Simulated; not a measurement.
**La5I: what a guessed cell relaxes into**

Where does this trial cell of La5I go when cell and atoms are let free?

Computed with an electronic-structure code (DFT PBE, scalar-relativistic, plane waves, PAW, unless a step's input says otherwise).

### Step 1. The starting structure

It takes space group P6/mmm (No. 191, hexagonal). Conventional cell: a = 6.741 Å, b = 6.741 Å, c = 5.421 Å, α = 90.00°, β = 90.00°, γ = 120.00°. Around La (site symmetry mmm) lie 8 La at 3.34 to 3.37 Å and 4 I at 4.33 Å. Around La (site symmetry -6m2) lie 9 La at 3.34 to 3.89 Å and 3 I at 3.89 Å. Around I (site symmetry 6/mmm) lie 18 La at 3.89 to 4.33 Å.

As a file:

```cif
data_structure
_symmetry_space_group_name_H-M 'P6/mmm'
_symmetry_Int_Tables_number 191
_cell_length_a 6.7407
_cell_length_b 6.7407
_cell_length_c 5.4211
_cell_angle_alpha 90.000
_cell_angle_beta 90.000
_cell_angle_gamma 120.000
_cell_volume 213.31
loop_
_atom_site_label
_atom_site_type_symbol
_atom_site_symmetry_multiplicity
_atom_site_Wyckoff_symbol
_atom_site_fract_x
_atom_site_fract_y
_atom_site_fract_z
_atom_site_occupancy
La1 La 3 g 0.50000 0.00000 0.50000 1
La2 La 2 c 0.33333 0.66667 0.00000 1
I1 I 1 a 0.00000 0.00000 0.00000 1
```

The cell is invented: species swapped into a database cell of GdCo5 (P6/mmm, No. 191), with I on the Gd sites and La on the Co sites. Its size is a rough estimate.

### Step 2. The guess as it stands, on a coarse mesh

Contents of input.yaml:

```yaml
crystal:
  lattice:
    - [6.74065309, 0.0, 0.0]
    - [-3.37032655, 5.83757682, 0.0]
    - [0.0, 0.0, 5.42106163]
  atoms:
    - { symbol: La, position: [0.5, 0.0, 0.5] }
    - { symbol: La, position: [0.5, 0.5, 0.5] }
    - { symbol: La, position: [0.0, 0.5, 0.5] }
    - { symbol: La, position: [0.33333333, 0.66666667, 0.0] }
    - { symbol: La, position: [0.66666667, 0.33333333, 0.0] }
    - { symbol: I, position: [0.0, 0.0, 0.0] }
basis:
  ecutwfc: 420
kpoints:
  mp_grid: { grid: [3, 3, 4] }
hamiltonian:
  xc: pbe
scf:
  occupations: { method: gaussian, width: 0.1 }
  lower_state_search: "off"
output:
  forces: true
  stress: true
  eigenvalues: true
```

Started as:

```sh
$ dft run input.yaml --threads 1 --pin off --max-ram 2560MiB --backend cpu --events-out ev --progress --plain --runs-dir out
```

The log of the run, shortened:

```text
[...]
SCF converged after 9 iterations
Free energy (F): -38761.365742 eV
[...]
E sigma→0 (E₀):  -38761.327246 eV
Entropy (-TS):   -0.076992 eV (-12.832 meV/atom)
Fermi energy:    11.190842 eV
[...]
--- Forces (eV/Å), atoms counted from 1 ---
  atom   1  La     0.00000000     0.00000000     0.00000000
  atom   2  La     0.00000000     0.00000000     0.00000000
  atom   3  La     0.00000000     0.00000000     0.00000000
  atom   4  La     0.00000000     0.00000000     0.00000000
  atom   5  La    -0.00000000    -0.00000000     0.00000000
  atom   6  I      0.00000000     0.00000000     0.00000000
[...]
--- Stress (GPa, compression-positive) ---
        1.710431      -0.000000       0.000000
       -0.000000       1.710431       0.000000
        0.000000       0.000000       3.113230
  P = ⅓ Tr σ = 2.1780 GPa (21.780 kbar)
--- Band table (eV; the first three rows and the last of 9) ---
[...]
```

Wall time 7 s (1 thread of Intel Xeon at 2.70GHz, shared host); peak memory 0.51 GiB.

From the probe: pressure 2.2 GPa, largest force 0.00 eV/Å, gap on this mesh none (metal). The coarse relaxation is skipped.

(Continued in part 2 of 3.)
